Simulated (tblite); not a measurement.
# A workflow on C6H18CoI2O2P2 (CoI2(OPMe3)2), part 2 of 2

tblite 0.8.0. The steps go on from the part before.

## (4) The energy at GFN1-xTB (run 5)

File calc.py:

```python
# GFN1-xTB single point
import json
import numpy as np
from tblite.interface import Calculator

symbols = ["Co", "I", "I", "O", "P", "C", "C", "C", "H", "H", "H", "H", "H", "H", "H", "H", "H", "O", "P", "C", "C", "C", "H", "H", "H", "H", "H", "H", "H", "H", "H"]
numbers = np.array([27, 53, 53, 8, 15, 6, 6, 6, 1, 1, 1, 1, 1, 1, 1, 1, 1, 8, 15, 6, 6, 6, 1, 1, 1, 1, 1, 1, 1, 1, 1])
positions = np.array([  # bohr
    [1.676678, -0.024472, 1.216417],
    [1.207516, -0.602974, 5.796262],
    [5.765668, 0.622098, -0.881141],
    [-0.760728, 3.006630, 0.402436],
    [-1.706045, 5.224488, 1.869204],
    [-4.241490, 4.388832, 4.048587],
    [-2.977849, 7.560284, -0.325543],
    [0.778133, 6.786460, 3.676613],
    [-5.045928, 6.066626, 4.911852],
    [-3.495540, 3.152517, 5.513862],
    [-5.691685, 3.376071, 2.997786],
    [-4.488118, 6.686059, -1.412684],
    [-3.697778, 9.199621, 0.675086],
    [-1.479108, 8.130074, -1.612881],
    [1.453029, 5.510045, 5.143967],
    [2.336079, 7.215258, 2.399593],
    [0.087211, 8.513896, 4.540067],
    [0.089044, -3.086320, -0.752735],
    [1.129546, -5.243234, -2.245221],
    [2.183182, -4.299996, -5.387968],
    [-1.342877, -7.608869, -2.671676],
    [3.762105, -6.809817, -0.666261],
    [2.718295, -5.937822, -6.500885],
    [3.794702, -3.033691, -5.211317],
    [0.644567, -3.294926, -6.312932],
    [-2.932212, -6.731204, -3.636457],
    [-0.657984, -9.203533, -3.764920],
    [-1.963633, -8.247445, -0.818384],
    [5.360681, -5.516734, -0.567598],
    [3.174853, -7.289467, 1.248599],
    [4.319668, -8.508473, -1.671746],
])

tb = Calculator("GFN1-xTB", numbers, positions, charge=0, uhf=3)
tb.set("mixer-damping", 0.6)
tb.set("max-iter", 100)
wfn = tb.singlepoint()

print(f"Total energy: {wfn.get('energy') * 2625.4996:.8f} kJ/mol")
eps = np.atleast_2d(wfn.get("orbital-energies")) * 27.211386
occ = np.atleast_2d(wfn.get("orbital-occupations"))
filled = occ.sum(axis=0) if eps.shape[0] == 1 else occ[0]
homo = np.nonzero(filled > 0.5)[0].max()
print("  MO   occupation   energy/eV")
for i in range(max(0, homo - 4), min(eps.shape[1], homo + 5)):
    print(f"{i + 1:4d} {filled[i]:10.4f} {eps[0, i]:12.4f}")
mu = wfn.get("dipole") * 2.541746
print(f"|mu|: {np.linalg.norm(mu):.4f} D, components " + " ".join(f"{c:.4f}" for c in mu))
q = wfn.get("charges")
print("Charges:", " ".join(f"{s}{i + 1}={c:+.4f}" for i, (s, c) in enumerate(zip(symbols, q))))
out = {k: np.asarray(wfn.get(k)).tolist() for k in ("energy", "gradient", "charges", "dipole", "orbital-energies", "orbital-occupations")}
out.update(symbols=symbols, positions=(positions * 0.529177210903).tolist())
json.dump(out, open("results.json", "w"))
```

On the command line:

```
$ python calc.py
```

The program printed:

```text
------------------------------------------------------------
  cycle        total energy    energy error   density error
------------------------------------------------------------
      1     -47.95290465895  -4.8372136E+01   6.0303194E-01
      2     -44.62023191046   3.3326727E+00   6.8532645E-01
      3     -42.77499281422   1.8452391E+00   4.6813890E-01
      4     -48.39665308110  -5.6216603E+00   1.8845322E-01
      5     -48.14653661302   2.5011647E-01   1.4058036E-01
      6     -48.47777965836  -3.3124305E-01   1.1816045E-01
      7     -48.43525983254   4.2519826E-02   1.3164863E-01
      8     -48.63198437356  -1.9672454E-01   4.9646899E-02
      9     -48.62930485662   2.6795169E-03   5.3729040E-02
     10     -48.62967670320  -3.7184657E-04   5.3314510E-02
     11     -48.64169679632  -1.2020093E-02   3.4001648E-02
     12     -48.64593529997  -4.2385036E-03   2.5490618E-02
     13     -48.65072006231  -4.7847623E-03   4.9910562E-03
     14     -48.65089932431  -1.7926200E-04   2.0961914E-03
     15     -48.65093022344  -3.0899128E-05   5.3911195E-04
     16     -48.65093258497  -2.3615284E-06   7.7017417E-05
     17     -48.65093262553  -4.0561780E-08   4.7501094E-05
     18     -48.65093264368  -1.8153152E-08   1.4574081E-05
------------------------------------------------------------

 total:                                   0.186 sec
Total energy: -127733.00419562 kJ/mol
  MO   occupation   energy/eV
  41     2.0000      -9.2327
  42     1.8228      -9.0023
  43     1.1772      -8.9229
  44     1.0000      -8.6876
  45     1.0000      -8.5868
  46     0.0000      -4.4870
  47     0.0000      -4.4814
  48     0.0000      -4.1831
  49     0.0000      -4.1458
|mu|: 4.4732 D, components -3.6081 0.0698 -2.6431
Charges: Co1=+0.0427 I2=-0.1318 I3=-0.1330 O4=-0.3860 P5=+0.2862 C6=-0.0959 C7=-0.1016 C8=-0.0967 H9=+0.0413 H10=+0.0591 H11=+0.0654 H12=+0.0634 H13=+0.0421 H14=+0.0640 H15=+0.0612 H16=+0.0669 H17=+0.0418 O18=-0.3856 P19=+0.2862 C20=-0.0959 C21=-0.1017 C22=-0.0968 H23=+0.0412 H24=+0.0590 H25=+0.0654 H26=+0.0635 H27=+0.0421 H28=+0.0639 H29=+0.0610 H30=+0.0669 H31=+0.0418
```

Wall time 0.41 s (1 thread of Intel Xeon at 2.70GHz, shared host).

Run 6 isn't shown in full; the table further down has it.

## (5) The energy at GFN1-xTB (run 7)

File job.py:

```python
import json
import numpy as np
from tblite.interface import Calculator

symbols = ["Co", "I", "I", "O", "P", "C", "C", "C", "H", "H", "H", "H", "H", "H", "H", "H", "H", "O", "P", "C", "C", "C", "H", "H", "H", "H", "H", "H", "H", "H", "H"]
numbers = np.array([27, 53, 53, 8, 15, 6, 6, 6, 1, 1, 1, 1, 1, 1, 1, 1, 1, 8, 15, 6, 6, 6, 1, 1, 1, 1, 1, 1, 1, 1, 1])
positions = np.array([  # bohr
    [1.676678, -0.024472, 1.216417],
    [1.207516, -0.602974, 5.796262],
    [5.765668, 0.622098, -0.881141],
    [-0.760728, 3.006630, 0.402436],
    [-1.706045, 5.224488, 1.869204],
    [-4.241490, 4.388832, 4.048587],
    [-2.977849, 7.560284, -0.325543],
    [0.778133, 6.786460, 3.676613],
    [-5.045928, 6.066626, 4.911852],
    [-3.495540, 3.152517, 5.513862],
    [-5.691685, 3.376071, 2.997786],
    [-4.488118, 6.686059, -1.412684],
    [-3.697778, 9.199621, 0.675086],
    [-1.479108, 8.130074, -1.612881],
    [1.453029, 5.510045, 5.143967],
    [2.336079, 7.215258, 2.399593],
    [0.087211, 8.513896, 4.540067],
    [0.089044, -3.086320, -0.752735],
    [1.129546, -5.243234, -2.245221],
    [2.183182, -4.299996, -5.387968],
    [-1.342877, -7.608869, -2.671676],
    [3.762105, -6.809817, -0.666261],
    [2.718295, -5.937822, -6.500885],
    [3.794702, -3.033691, -5.211317],
    [0.644567, -3.294926, -6.312932],
    [-2.932212, -6.731204, -3.636457],
    [-0.657984, -9.203533, -3.764920],
    [-1.963633, -8.247445, -0.818384],
    [5.360681, -5.516734, -0.567598],
    [3.174853, -7.289467, 1.248599],
    [4.319668, -8.508473, -1.671746],
])

tb = Calculator("GFN1-xTB", numbers, positions, charge=0, uhf=3)
tb.set("mixer-damping", 1.0)
tb.set("max-iter", 100)
wfn = tb.singlepoint()

print(f"E(total): {wfn.get('energy') * 627.5095:.8f} kcal/mol")
eps = np.atleast_2d(wfn.get("orbital-energies")) * 27.211386
occ = np.atleast_2d(wfn.get("orbital-occupations"))
filled = occ.sum(axis=0) if eps.shape[0] == 1 else occ[0]
homo = np.nonzero(filled > 0.5)[0].max()
print(f"HOMO {eps[0, homo]:.4f} eV")
if homo + 1 < eps.shape[1]:
    print(f"LUMO {eps[0, homo + 1]:.4f} eV, gap {eps[0, homo + 1] - eps[0, homo]:.4f} eV")
mu = wfn.get("dipole") * 2.541746
print(f"dipole: {np.linalg.norm(mu):.4f} D, components " + " ".join(f"{c:.4f}" for c in mu))
q = wfn.get("charges")
print("Charges:", " ".join(f"{s}{i + 1}={c:+.4f}" for i, (s, c) in enumerate(zip(symbols, q))))
out = {k: np.asarray(wfn.get(k)).tolist() for k in ("energy", "gradient", "charges", "dipole", "orbital-energies", "orbital-occupations")}
out.update(symbols=symbols, positions=(positions * 0.529177210903).tolist())
json.dump(out, open("results.json", "w"))
```

On the command line:

```
$ python job.py
```

The program printed:

```text
------------------------------------------------------------
  cycle        total energy    energy error   density error
------------------------------------------------------------
      1     -47.95290465895  -4.8372136E+01   6.0303194E-01
      2     -76.05939239739  -2.8106488E+01   1.7518159E+00
      3     -35.82962210373   4.0229770E+01   5.5445963E-01
      4     -30.43773137564   5.3918907E+00   1.3621068E+00
      5     -47.73876828888  -1.7301037E+01   2.6833496E-01
      6     -47.38181326877   3.5695502E-01   2.6378706E-01
      7     -47.78047847051  -3.9866520E-01   2.3341442E-01
      8     -47.87693372374  -9.6455253E-02   2.2092974E-01
      9     -48.02781940753  -1.5088568E-01   1.8780267E-01
     10     -48.37826149774  -3.5044209E-01   1.2146667E-01
     11     -48.43874425597  -6.0482758E-02   1.0275982E-01
     12     -48.45007580790  -1.1331552E-02   1.0541272E-01
     13     -48.63648949652  -1.8641369E-01   3.6670260E-02
     14     -48.64048785032  -3.9983538E-03   2.2594944E-02
     15     -48.63760589230   2.8819580E-03   2.7110375E-02
     16     -48.64886017829  -1.1254286E-02   1.2229601E-02
     17     -48.65053014456  -1.6699663E-03   6.3320881E-03
     18     -48.65091513810  -3.8499354E-04   1.4487207E-03
     19     -48.65092991657  -1.4778472E-05   5.6861862E-04
     20     -48.65093165394  -1.7373725E-06   2.5085537E-04
     21     -48.65093180692  -1.5298338E-07   3.1523278E-04
     22     -48.65093251904  -7.1211968E-07   1.2439142E-04
     23     -48.65093264481  -1.2576599E-07   1.1479507E-05
------------------------------------------------------------

 total:                                   0.240 sec
E(total): -30528.92241848 kcal/mol
HOMO -8.5865 eV
LUMO -4.4871 eV, gap 4.0994 eV
dipole: 4.4728 D, components -3.6068 0.0700 -2.6443
Charges: Co1=+0.0427 I2=-0.1318 I3=-0.1329 O4=-0.3860 P5=+0.2862 C6=-0.0959 C7=-0.1017 C8=-0.0967 H9=+0.0413 H10=+0.0591 H11=+0.0654 H12=+0.0634 H13=+0.0421 H14=+0.0640 H15=+0.0612 H16=+0.0669 H17=+0.0418 O18=-0.3856 P19=+0.2862 C20=-0.0959 C21=-0.1017 C22=-0.0968 H23=+0.0412 H24=+0.0590 H25=+0.0654 H26=+0.0635 H27=+0.0421 H28=+0.0639 H29=+0.0610 H30=+0.0669 H31=+0.0418
```

Run time: 0.53 s. Hardware: 1 thread of Intel Xeon at 2.70GHz, shared host.

## (6) All runs side by side

```csv
run,mixer damping,energy (Eh),dipole moment (D),HOMO energy (eV),LUMO energy (eV),wall time
1,0.05,-48.650933,4.47,-8.59,-4.49,0.51 s
2,0.1,-48.650933,4.47,-8.59,-4.49,0.28 s
3,0.2,-48.650933,4.47,-8.59,-4.49,0.29 s
4,0.4,-48.650933,4.47,-8.59,-4.49,0.27 s
5,0.6,-48.650933,4.47,-8.59,-4.49,0.41 s
6,0.8,-48.650933,4.47,-8.59,-4.49,0.53 s
7,1,-48.650933,4.47,-8.59,-4.49,0.53 s
```

## (7) What came out

This closing draws on all 2 parts.

| quantity | value |
| --- | --- |
| run 7, GFN1-xTB: total energy | -48.65093 Eh |
| run 7, GFN1-xTB: dipole moment | 4.47 D |
| run 7, GFN1-xTB: HOMO energy (as the program lists it) | -8.59 eV |
| run 7, GFN1-xTB: LUMO energy (as the program lists it) | -4.49 eV |
| run 7, GFN1-xTB: largest force on an atom | 0.381 eV/Å |

All runs together took 2.8 s, the longest 0.53 s.
